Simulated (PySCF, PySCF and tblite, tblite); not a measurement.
# C₆H₁₂O: a scan of pseudorotation

Aim: follow energy and NMR parameters of C₆H₁₂O (`CC1(C)CCOC1`) along pseudorotation.

Computed with tblite 0.8.0 (tight binding) and PySCF 2.14.0 (DFT, with response routines of our own); each step states its level. Atoms count from 0 throughout.

## (1) The molecule as given

19 atoms, charge 0, multiplicity 1; geometry from: force field or distance geometry start.

Bonds of the start (Å): C0–C1 1.53, C0–H7 1.10, C0–H8 1.10, C0–H9 1.09, C1–C2 1.53, C1–C3 1.53, C1–C6 1.52, C2–H10 1.09, C2–H11 1.11, C2–H12 1.08, C3–C4 1.51, C3–H13 1.10, C3–H14 1.10, C4–H15 1.10, C4–H16 1.10, C4–O5 1.44, C6–H17 1.10, C6–H18 1.09, O5–C6 1.43.

## (2) GFN2-xTB relaxation, start minimum

What the job is given:

```
{"job": {"xc": "GFN2-xTB", "basis": "xTB", "kind": "relax"}, "charge": 0, "multiplicity": 1}
C     -1.140000     0.468600     1.074100
C     -0.331000    -0.214300    -0.035200
C     -0.971700    -1.553400    -0.387600
C      1.125700    -0.373700     0.390900
C      1.725900     0.976500     0.104200
O      0.943600     1.558800    -0.961100
C     -0.164800     0.700000    -1.240100
H     -1.172800    -0.136800     1.987100
H     -2.176600     0.629800     0.747600
H     -0.741100     1.447600     1.352800
H     -1.031700    -2.217500     0.476000
H     -2.005400    -1.401700    -0.757200
H     -0.425400    -2.068300    -1.165800
H      1.629300    -1.138000    -0.223100
H      1.257300    -0.664900     1.447500
H      1.668000     1.646000     0.975700
H      2.774100     0.912300    -0.212700
H      0.078500     0.128800    -2.144600
H     -1.051700     1.309400    -1.435900
```

Run with:

```
> OMP_NUM_THREADS=1 python ens_run.py task.json out
```

One launch serves the whole session.

Output:

```text
step      E/eV     max force
  0    -626.95440    1.054
  1    -626.99520    0.253
  2    -627.00027    0.172
  3    -627.00441    0.152
  4    -627.00822    0.169
  5    -627.01069    0.136
  6    -627.01178    0.078
  7    -627.01230    0.075
  8    -627.01265    0.047
  9    -627.01286    0.034
 10    -627.01300    0.028
 11    -627.01315    0.037
 12    -627.01335    0.043
 13    -627.01361    0.049
 14    -627.01389    0.055
 15    -627.01421    0.053
 16    -627.01459    0.069
 17    -627.01501    0.066
 18    -627.01536    0.043
 19    -627.01559    0.037
 20    -627.01581    0.042
 21    -627.01610    0.058
 22    -627.01644    0.063
 23    -627.01679    0.053
 24    -627.01711    0.045
 25    -627.01747    0.055
 26    -627.01798    0.073
 27    -627.01873    0.081
 28    -627.01968    0.078
 29    -627.02061    0.067
 30    -627.02152    0.072
 31    -627.02242    0.077
 32    -627.02322    0.075
 33    -627.02377    0.091
 34    -627.02389    0.089
 35    -627.02468    0.050
 36    -627.02504    0.057
 37    -627.02551    0.064
 38    -627.02592    0.062
 39    -627.02635    0.046
 40    -627.02664    0.035
 41    -627.02684    0.035
 42    -627.02698    0.043
 43    -627.02713    0.034
 44    -627.02728    0.022
 45    -627.02746    0.021
 46    -627.02756    0.027
 47    -627.02774    0.031
 48    -627.02789    0.025
 49    -627.02804    0.028
 50    -627.02820    0.032
 51    -627.02837    0.030
 52    -627.02852    0.024
 53    -627.02864    0.026
 54    -627.02876    0.027
 55    -627.02889    0.030
 56    -627.02905    0.032
 57    -627.02922    0.030
 58    -627.02937    0.024
 59    -627.02953    0.023
 60    -627.02967    0.027
 61    -627.02982    0.026
 62    -627.02999    0.033
 63    -627.03019    0.039
 64    -627.03044    0.040
 65    -627.03071    0.035
 66    -627.03094    0.033
 67    -627.03114    0.035
 68    -627.03133    0.040
 69    -627.03148    0.037
 70    -627.03170    0.037
 71    -627.03192    0.038
 72    -627.03206    0.037
 73    -627.03220    0.029
 74    -627.03231    0.018
 75    -627.03237    0.015
 76    -627.03239    0.013
 77    -627.03242    0.013
 78    -627.03247    0.016
 79    -627.03252    0.019
 80    -627.03258    0.020
 81    -627.03263    0.028
 82    -627.03270    0.027
 83    -627.03281    0.026
 84    -627.03302    0.031
 85    -627.03318    0.036
 86    -627.03334    0.038
 87    -627.03348    0.029
 88    -627.03357    0.027
 89    -627.03365    0.021
 90    -627.03370    0.015
 91    -627.03374    0.013
 92    -627.03378    0.014
 93    -627.03383    0.014
 94    -627.03389    0.018
 95    -627.03395    0.020
 96    -627.03404    0.020
 97    -627.03414    0.022
 98    -627.03425    0.021
 99    -627.03433    0.022
100    -627.03440    0.020
101    -627.03447    0.019
102    -627.03452    0.015
103    -627.03454    0.024
104    -627.03458    0.011
105    -627.03459    0.008
106    -627.03461    0.008
107    -627.03462    0.008
108    -627.03464    0.009
109    -627.03465    0.010
110    -627.03467    0.008
111    -627.03467    0.007
112    -627.03468    0.006
113    -627.03470    0.006
114    -627.03471    0.006
115    -627.03472    0.006
116    -627.03473    0.006
117    -627.03474    0.006
118    -627.03474    0.006
119    -627.03475    0.005
120    -627.03476    0.005
121    -627.03476    0.005
122    -627.03477    0.005
123    -627.03477    0.005
124    -627.03477    0.005
125    -627.03478    0.004
126    -627.03478    0.005
127    -627.03479    0.006
128    -627.03480    0.005
129    -627.03480    0.007
130    -627.03480    0.006
131    -627.03481    0.005
132    -627.03481    0.004
133    -627.03481    0.003
```

Hardware: 1 thread of Arm Neoverse V1, shared host.

Gain 0.080 eV; displacement 0.45 Å root mean square.

## (3) Relaxed scan, pseudorotation

What the job is given:

```
{"job": {"xc": "GFN2-xTB", "basis": "xTB", "coordinate": [["phase", [1, 3, 4, 5, 6], 1]], "kind": "drive"}, "charge": 0, "multiplicity": 1}
C     -1.336820     0.347374     1.091070
C     -0.356629    -0.181396     0.043961
C     -0.836055    -1.526841    -0.491868
C      1.073996    -0.253982     0.626265
C      1.846056     0.838474    -0.133898
O      0.874909     1.692960    -0.694927
C     -0.187459     0.857311    -1.087414
H     -1.374424    -0.319887     1.949893
H     -2.337733     0.423050     0.671010
H     -1.027181     1.334285     1.426976
H     -0.929357    -2.244406     0.320331
H     -1.808491    -1.418056    -0.967579
H     -0.137666    -1.923781    -1.225576
H      1.524065    -1.232648     0.469159
H      1.065406    -0.047988     1.695314
H      2.491676     1.442619     0.504059
H      2.454196     0.389795    -0.934300
H      0.059316     0.350128    -2.033295
H     -1.067610     1.482239    -1.236642
```

Output:

```text
point  coordinate     E/eV
  0   -144.000     -627.03430
  1   -126.000     -627.03075
  2   -108.000     -627.02536
  3    -90.100     -627.01808
  4    -72.000     -627.01119
  5    -54.000     -627.00892
  6    -35.900     -627.01332
  7    -17.900     -627.02287
  8      0.000     -627.03094
  9     18.000     -627.03428
 10     36.000     -627.03422
 11     54.000     -627.03074
 12     72.000     -627.02535
 13     89.900     -627.01806
 14    108.000     -627.01116
 15    126.000     -627.00888
 16    144.000     -627.01333
 17    162.100     -627.02287
 18    180.000     -627.03093
 19    198.000     -627.03429
```

Hardware: 1 thread of Arm Neoverse V1, shared host.

The highest point is number 15, 0.6 kcal/mol above the first.

## (4) Shieldings, coordinate held at 0: PBE0/pcSseg-1

What the job is given:

```
{"job": {"kind": "nmr", "xc": "PBE0", "basis": "pcSseg-1", "every": 2, "pop": false}, "charge": 0, "multiplicity": 1}
C     -1.299964     0.348693     1.090115
C     -0.340434    -0.194320     0.032018
C     -0.834537    -1.552121    -0.464983
C      1.102816    -0.289121     0.574981
C      1.819584     0.867011    -0.126807
O      1.189626     0.980132    -1.381606
C     -0.189968     0.806084    -1.145072
H     -1.398441    -0.359531     1.910191
H     -2.285718     0.512264     0.659224
H     -0.939432     1.293177     1.492045
H     -0.842898    -2.274618     0.348697
H     -1.845469    -1.468654    -0.858540
H     -0.186880    -1.926397    -1.254195
H      1.555587    -1.236095     0.282649
H      1.146699    -0.201290     1.658190
H      1.697569     1.801096     0.443594
H      2.880997     0.690008    -0.299543
H     -0.639129     0.446746    -2.071907
H     -0.646618     1.771474    -0.879921
```

Output:

```text
coarse grid: 15048 points
cycle   1  E = -310.5393989547  dE =  8.065e-01  |g| = 6.014e-01  |ddm| = 3.684e+00
cycle   2  E = -310.4885854861  dE =  5.081e-02  |g| = 8.124e-01  |ddm| = 1.238e+00
cycle   3  E = -310.6153780491  dE = -1.268e-01  |g| = 9.200e-02  |ddm| = 7.790e-01
cycle   4  E = -310.6167776595  dE = -1.400e-03  |g| = 3.413e-02  |ddm| = 8.463e-02
cycle   5  E = -310.6170364209  dE = -2.588e-04  |g| = 6.382e-03  |ddm| = 3.449e-02
cycle   6  E = -310.6170438874  dE = -7.467e-06  |g| = 2.530e-03  |ddm| = 7.834e-03
final grid: 142920 points
cycle   7  E = -310.6721181840  dE = -4.803e-05  |g| = 1.390e-02  |ddm| = 3.659e-02
cycle   8  E = -310.6720753444  dE =  4.284e-05  |g| = 2.032e-02  |ddm| = 2.690e-02
cycle   9  E = -310.6721592982  dE = -8.395e-05  |g| = 1.462e-03  |ddm| = 1.635e-02
cycle  10  E = -310.6721597425  dE = -4.443e-07  |g| = 2.612e-04  |ddm| = 1.494e-03
cycle  11  E = -310.6721597552  dE = -1.270e-08  |g| = 8.098e-05  |ddm| = 3.142e-04
cycle  12  E = -310.6721597565  dE = -1.291e-09  |g| = 2.696e-05  |ddm| = 8.480e-05
cycle  13  E = -310.6721597566  dE = -1.550e-10  |g| = 2.258e-06  |ddm| = 1.974e-05
converged SCF energy = -310.6721597566

GIAO shielding tensors (ppm)
atom      isotropic    diamagn.    paramagn.     s11        s22        s33       span
  0 C      156.820     246.529     -89.709    141.394    146.840    182.226     40.831
  1 C      146.639     248.422    -101.783    117.722    160.222    161.973     44.251
  2 C      154.400     246.315     -91.914    138.123    142.563    182.514     44.391
  3 C      140.828     249.098    -108.270    114.855    137.888    169.741     54.886
  4 C      114.244     246.729    -132.484     68.647    105.804    168.282     99.636
  5 O      262.971     396.624    -133.653    176.081    258.663    354.171    178.091
  6 C      100.827     246.120    -145.293     63.641     98.497    140.343     76.702
  7 H       30.591      30.851      -0.260     26.738     28.069     36.965     10.227
  8 H       30.786      30.809      -0.023     26.854     28.246     37.258     10.404
  9 H       30.532      31.159      -0.627     26.222     28.893     36.480     10.258
 10 H       30.525      30.765      -0.239     26.587     28.184     36.805     10.217
 11 H       30.644      30.799      -0.155     26.781     27.959     37.194     10.413
 12 H       30.430      30.989      -0.559     26.328     28.532     36.431     10.103
 13 H       30.018      32.271      -2.253     25.257     29.237     35.559     10.302
 14 H       30.262      32.225      -1.963     26.584     28.835     35.367      8.783
 15 H       28.004      30.191      -2.187     23.092     26.861     34.057     10.965
 16 H       27.516      28.863      -1.347     23.127     25.739     33.682     10.554
 17 H       27.906      31.075      -3.169     24.137     27.944     31.637      7.500
 18 H       28.263      31.393      -3.130     23.229     29.164     32.396      9.167
```

It took 23 s on 1 thread of Arm Neoverse V1, shared host; peak memory 0.87 GiB.

In short: HOMO -7.18 eV, LUMO 1.36 eV; dipole 1.65 D.

## (5) Shieldings, coordinate held at 72: PBE0/pcSseg-1

What the job is given:

```
{"job": {"kind": "nmr", "xc": "PBE0", "basis": "pcSseg-1", "every": 2, "pop": false}, "charge": 0, "multiplicity": 1}
C     -1.518395     0.149392     1.105015
C     -0.390592    -0.099857     0.110784
C     -0.566598    -1.456710    -0.570947
C      1.002621     0.004748     0.753668
C      1.893666     0.516966    -0.387535
O      1.040470     0.954844    -1.434713
C     -0.283254     1.006929    -0.950097
H     -1.523110    -0.623972     1.869977
H     -2.479924     0.137027     0.596573
H     -1.400601     1.115162     1.592096
H     -0.515928    -2.261488     0.159697
H     -1.531116    -1.506357    -1.071886
H      0.214208    -1.606828    -1.312501
H      1.350466    -0.949872     1.142472
H      0.982381     0.724907     1.572054
H      2.528507     1.349258    -0.058097
H      2.541073    -0.266110    -0.795313
H     -0.953424     0.861134    -1.798721
H     -0.487927     1.990377    -0.498644
```

Output:

```text
coarse grid: 15048 points
cycle   1  E = -310.5405072137  dE =  8.059e-01  |g| = 6.033e-01  |ddm| = 3.680e+00
cycle   2  E = -310.4902953007  dE =  5.021e-02  |g| = 8.122e-01  |ddm| = 1.312e+00
cycle   3  E = -310.6166745120  dE = -1.264e-01  |g| = 9.021e-02  |ddm| = 8.352e-01
cycle   4  E = -310.6180135242  dE = -1.339e-03  |g| = 3.397e-02  |ddm| = 8.685e-02
cycle   5  E = -310.6182694570  dE = -2.559e-04  |g| = 6.457e-03  |ddm| = 3.679e-02
cycle   6  E = -310.6182771304  dE = -7.673e-06  |g| = 2.508e-03  |ddm| = 8.117e-03
final grid: 142920 points
cycle   7  E = -310.6733773913  dE = -4.880e-05  |g| = 1.375e-02  |ddm| = 3.824e-02
cycle   8  E = -310.6733372555  dE =  4.014e-05  |g| = 1.983e-02  |ddm| = 2.893e-02
cycle   9  E = -310.6734183869  dE = -8.113e-05  |g| = 1.492e-03  |ddm| = 1.736e-02
cycle  10  E = -310.6734188406  dE = -4.536e-07  |g| = 2.729e-04  |ddm| = 1.605e-03
cycle  11  E = -310.6734188541  dE = -1.354e-08  |g| = 8.136e-05  |ddm| = 3.306e-04
cycle  12  E = -310.6734188554  dE = -1.291e-09  |g| = 2.764e-05  |ddm| = 8.700e-05
cycle  13  E = -310.6734188556  dE = -1.638e-10  |g| = 2.482e-06  |ddm| = 2.047e-05
converged SCF energy = -310.6734188556

GIAO shielding tensors (ppm)
atom      isotropic    diamagn.    paramagn.     s11        s22        s33       span
  0 C      160.275     245.565     -85.290    135.702    157.578    187.546     51.844
  1 C      144.581     247.933    -103.352    121.274    154.109    158.359     37.085
  2 C      158.934     247.277     -88.343    132.223    157.512    187.067     54.844
  3 C      143.951     250.305    -106.354    115.624    140.937    175.292     59.668
  4 C      115.811     243.816    -128.006     68.984    105.880    172.568    103.584
  5 O      286.835     396.951    -110.117    183.340    297.475    379.689    196.349
  6 C      103.004     246.735    -143.730     65.357    102.123    141.533     76.177
  7 H       30.380      30.379       0.001     26.617     27.915     36.609      9.992
  8 H       30.659      30.337       0.322     26.421     28.148     37.408     10.987
  9 H       30.867      30.761       0.107     26.474     28.527     37.600     11.126
 10 H       30.909      31.137      -0.228     26.935     28.544     37.248     10.313
 11 H       30.841      31.047      -0.205     26.907     27.882     37.736     10.829
 12 H       30.124      31.060      -0.935     25.235     29.156     35.983     10.748
 13 H       30.198      32.283      -2.086     27.107     28.174     35.312      8.205
 14 H       30.034      32.682      -2.647     25.115     29.149     35.839     10.725
 15 H       27.565      28.615      -1.050     22.682     26.214     33.798     11.117
 16 H       27.457      29.444      -1.987     23.171     25.675     33.525     10.355
 17 H       28.045      31.191      -3.146     24.392     27.315     32.428      8.037
 18 H       28.196      31.709      -3.513     22.963     28.515     33.110     10.146
```

It took 23 s on 1 thread of Arm Neoverse V1, shared host; peak memory 0.86 GiB.

This run: HOMO -7.01 eV, LUMO 1.25 eV; dipole 1.76 D.

## (6) Shieldings, coordinate held at 144: PBE0/pcSseg-1

What the job is given:

```
{"job": {"kind": "nmr", "xc": "PBE0", "basis": "pcSseg-1", "every": 2, "pop": false}, "charge": 0, "multiplicity": 1}
C     -1.489652     0.164895     1.108917
C     -0.366539    -0.091797     0.107056
C     -0.569479    -1.458787    -0.549601
C      1.022098    -0.003031     0.762860
C      1.887074     0.542527    -0.369022
O      1.063019     1.447798    -1.072394
C     -0.286238     1.025554    -0.959581
H     -1.489189    -0.603532     1.879221
H     -2.454967     0.148878     0.607338
H     -1.365396     1.133549     1.587821
H     -0.561385    -2.243782     0.204114
H     -1.526504    -1.491729    -1.066524
H      0.217666    -1.665126    -1.270939
H      1.374602    -0.962910     1.132609
H      1.000349     0.711065     1.586750
H      2.765710     1.091126    -0.025040
H      2.216316    -0.269221    -1.035618
H     -0.641437     0.669696    -1.934574
H     -0.882231     1.898980    -0.675790
```

Output:

```text
coarse grid: 15048 points
cycle   1  E = -310.5387586961  dE =  8.049e-01  |g| = 6.054e-01  |ddm| = 3.672e+00
cycle   2  E = -310.4881952789  dE =  5.056e-02  |g| = 8.155e-01  |ddm| = 1.270e+00
cycle   3  E = -310.6154681030  dE = -1.273e-01  |g| = 9.036e-02  |ddm| = 7.921e-01
cycle   4  E = -310.6168085155  dE = -1.340e-03  |g| = 3.418e-02  |ddm| = 8.298e-02
cycle   5  E = -310.6170684777  dE = -2.600e-04  |g| = 6.378e-03  |ddm| = 3.565e-02
cycle   6  E = -310.6170759942  dE = -7.517e-06  |g| = 2.463e-03  |ddm| = 7.989e-03
final grid: 142920 points
cycle   7  E = -310.6718410751  dE = -4.833e-05  |g| = 1.383e-02  |ddm| = 3.665e-02
cycle   8  E = -310.6718001301  dE =  4.095e-05  |g| = 1.999e-02  |ddm| = 2.740e-02
cycle   9  E = -310.6718821130  dE = -8.198e-05  |g| = 1.491e-03  |ddm| = 1.666e-02
cycle  10  E = -310.6718825707  dE = -4.577e-07  |g| = 2.602e-04  |ddm| = 1.506e-03
cycle  11  E = -310.6718825832  dE = -1.246e-08  |g| = 8.126e-05  |ddm| = 3.238e-04
cycle  12  E = -310.6718825845  dE = -1.293e-09  |g| = 2.731e-05  |ddm| = 8.598e-05
cycle  13  E = -310.6718825846  dE = -1.593e-10  |g| = 2.588e-06  |ddm| = 2.100e-05
converged SCF energy = -310.6718825846

GIAO shielding tensors (ppm)
atom      isotropic    diamagn.    paramagn.     s11        s22        s33       span
  0 C      156.061     245.645     -89.584    133.679    150.217    184.288     50.609
  1 C      146.005     248.967    -102.962    119.068    158.130    160.816     41.747
  2 C      156.928     247.027     -90.099    132.753    153.867    184.163     51.410
  3 C      141.239     249.266    -108.026    116.085    141.300    166.334     50.249
  4 C      114.427     245.803    -131.375     69.593    106.393    167.295     97.703
  5 O      277.704     396.608    -118.904    172.891    270.354    389.867    216.976
  6 C      101.680     245.294    -143.614     63.729     98.026    143.286     79.557
  7 H       30.428      30.496      -0.067     26.567     28.004     36.713     10.146
  8 H       30.524      30.469       0.055     26.584     28.036     36.953     10.369
  9 H       30.691      30.867      -0.176     26.449     28.442     37.181     10.733
 10 H       30.797      31.087      -0.290     26.779     28.275     37.336     10.557
 11 H       30.763      31.010      -0.247     27.001     28.113     37.176     10.174
 12 H       30.268      31.282      -1.014     25.622     28.986     36.197     10.575
 13 H       30.313      32.172      -1.859     26.910     28.506     35.524      8.614
 14 H       29.947      32.261      -2.313     25.084     28.958     35.800     10.715
 15 H       27.544      28.659      -1.115     23.110     25.860     33.664     10.554
 16 H       27.715      30.292      -2.577     23.518     26.092     33.535     10.017
 17 H       27.991      31.103      -3.113     23.936     28.326     31.710      7.774
 18 H       27.897      31.251      -3.354     23.266     28.408     32.017      8.751
```

Wall time 23 s (1 thread of Arm Neoverse V1, shared host); peak memory 0.85 GiB.

In short: HOMO -7.01 eV, LUMO 1.31 eV; dipole 1.80 D.

[end of part 1 of 4]
